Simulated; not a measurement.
# Pb2Au: candidate structures, part 2 of 4

Which of 2 starting structures gives the lowest energy for Pb2Au? Each is relaxed alike.

DFT PBE, scalar-relativistic, plane waves, PAW. The steps go on from the part before.

### Step 5. Changed: ecutrho_ratio 4, ecutwfc left out

input.yaml reads:

```yaml
crystal:
  lattice:
    - [0.0, 4.4870040616, 4.4870040616]
    - [4.4870040616, 0.0, 4.4870040616]
    - [4.4870040616, 4.4870040616, 0.0]
  atoms:
    - { symbol: Pb, position: [0.125, 0.125, 0.125] }
    - { symbol: Pb, position: [0.625, 0.125, 0.125] }
    - { symbol: Pb, position: [0.125, 0.125, 0.625] }
    - { symbol: Pb, position: [0.125, 0.625, 0.125] }
    - { symbol: Au, position: [0.5, 0.5, 0.5] }
    - { symbol: Au, position: [0.75, 0.75, 0.75] }
basis:
  ecutrho_ratio: 4
kpoints:
  mp_grid: { grid: [8, 8, 8] }
hamiltonian:
  xc: pbe
scf:
  occupations: { method: gaussian, width: 0.1 }
output:
  forces: true
  eigenvalues: true
  stress: true
```

Launch:

```
> dft run input.yaml --threads 1 --pin off --max-ram 2560MiB --backend cpu --events-out ev --progress --plain --runs-dir out
```

What it wrote, shortened:

```text
Warning: RAYON_NUM_THREADS=1 ignored (pool sized by the plan → 1); use --threads N
[...]
Pseudopotentials: kind: paw
Pseudopotential: Pb, paw, valence charge 14, recommended cutoff 420 eV (normal), Pb.paw
Pseudopotential: Au, paw, valence charge 19, recommended cutoff 420 eV (normal), Au.paw
Functional definition: PBE
[...]
Crystal: 6 atoms, lattice volume = 180.676 Å³
[...]
  atom   3  Pb     0.00000000     0.00000000     0.00000000
  atom   4  Pb    -0.00000000     0.00000000     0.00000000
  atom   5  Au    -0.00000000     0.00000000    -0.00000000
  atom   6  Au    -0.00000000     0.00000000     0.00000000
[...]
--- Stress (GPa, compression-positive) ---
       -0.042922       0.000000       0.000000
       -0.000000      -0.042922       0.000000
        0.000000      -0.000000      -0.042922
  P = ⅓ Tr σ = -0.0429 GPa (-0.429 kbar)
--- Band table (eV; the first three rows and the last of 29) ---
[...]
```

Run time: 18 s. Hardware: 1 thread of Arm Neoverse V1, shared host; peak memory 0.54 GiB.

```tsv
run	ending	energy change	pressure (GPa)	gap (eV)	force (eV/Å)	cycles	time
step 4	converged	0	0.0	0.00	0.00	-	42 s
variant	converged	0.0 meV/atom	0.0	0.00	0.00	7	18 s
```

The changed keys (ecutrho_ratio and ecutwfc) make no visible difference here (energy 0.0 meV/atom).

### Step 6. Candidate B: CaC2 type (I4/mmm, No. 139)

Symmetry: I4/mmm, No. 139, tetragonal system. Conventional cell: a = 4.622 Å, b = 4.622 Å, c = 7.580 Å, α = 90.00°, β = 90.00°, γ = 90.00°. Pb (site symmetry 4mm) is surrounded by 1 Pb at 1.41 Å. Around Au (site symmetry 4/mmm) lie 10 Pb at 3.09 to 3.34 Å.

```cif
data_structure
_symmetry_space_group_name_H-M 'I4/mmm'
_symmetry_Int_Tables_number 139
_cell_length_a 4.6217
_cell_length_b 4.6217
_cell_length_c 7.5800
_cell_angle_alpha 90.000
_cell_angle_beta 90.000
_cell_angle_gamma 90.000
_cell_volume 161.91
loop_
_atom_site_label
_atom_site_type_symbol
_atom_site_symmetry_multiplicity
_atom_site_Wyckoff_symbol
_atom_site_fract_x
_atom_site_fract_y
_atom_site_fract_z
_atom_site_occupancy
Pb1 Pb 4 e 0.50000 0.50000 0.09300 1
Au1 Au 2 a 0.00000 0.00000 0.00000 1
```

### Step 7. Probe: one point at the start (candidate B)

input.yaml reads:

```yaml
crystal:
  lattice:
    - [-2.3108367469, 2.3108367469, 3.7900098832]
    - [2.3108367469, -2.3108367469, 3.7900098832]
    - [2.3108367469, 2.3108367469, -3.7900098832]
  atoms:
    - { symbol: Pb, position: [0.593, 0.593, 0.0] }
    - { symbol: Pb, position: [0.407, 0.407, 0.0] }
    - { symbol: Au, position: [0.0, 0.0, 0.0] }
basis:
  ecutwfc: 420
kpoints:
  mp_grid: { grid: [6, 6, 6] }
hamiltonian:
  xc: pbe
scf:
  occupations: { method: gaussian, width: 0.1 }
  lower_state_search: "off"
output:
  forces: true
  stress: true
  eigenvalues: true
```

Launch:

```
> dft run input.yaml --threads 1 --pin off --max-ram 2560MiB --backend cpu --events-out ev --progress --plain --runs-dir out
```

What it wrote, shortened:

```text
Warning: RAYON_NUM_THREADS=1 ignored (pool sized by the plan → 1); use --threads N
[...]
Pseudopotentials: kind: paw
Pseudopotential: Pb, paw, valence charge 14, recommended cutoff 420 eV (normal), Pb.paw
Pseudopotential: Au, paw, valence charge 19, recommended cutoff 420 eV (normal), Au.paw
Functional definition: PBE
[...]
Crystal: 3 atoms, lattice volume = 80.954 Å³
[...]
Fermi energy:    12.197927 eV
[...]
--- Forces (eV/Å), atoms counted from 1 ---
  atom   1  Pb     0.00000000    -0.00000000   219.49198161
  atom   2  Pb     0.00000000    -0.00000000  -219.49198161
  atom   3  Au    -0.00000000     0.00000000     0.00000000
[...]
--- Stress (GPa, compression-positive) ---
       -0.150441       0.000000       0.000000
        0.000000      -0.150441       0.000000
       -0.000000      -0.000000     607.468810
  P = ⅓ Tr σ = 202.3893 GPa (2023.893 kbar)
--- Band table (eV; the first three rows and the last of 30) ---
[...]
```

Wall time 8.8 s (1 thread of Arm Neoverse V1, shared host); peak memory 0.37 GiB.

Read-out: pressure 202.4 GPa, largest force 219.49 eV/Å, gap on this mesh none (metal). With stress or forces this large, a rough relaxation on a coarse mesh goes ahead of the careful one.

[end of part 2 of 4]
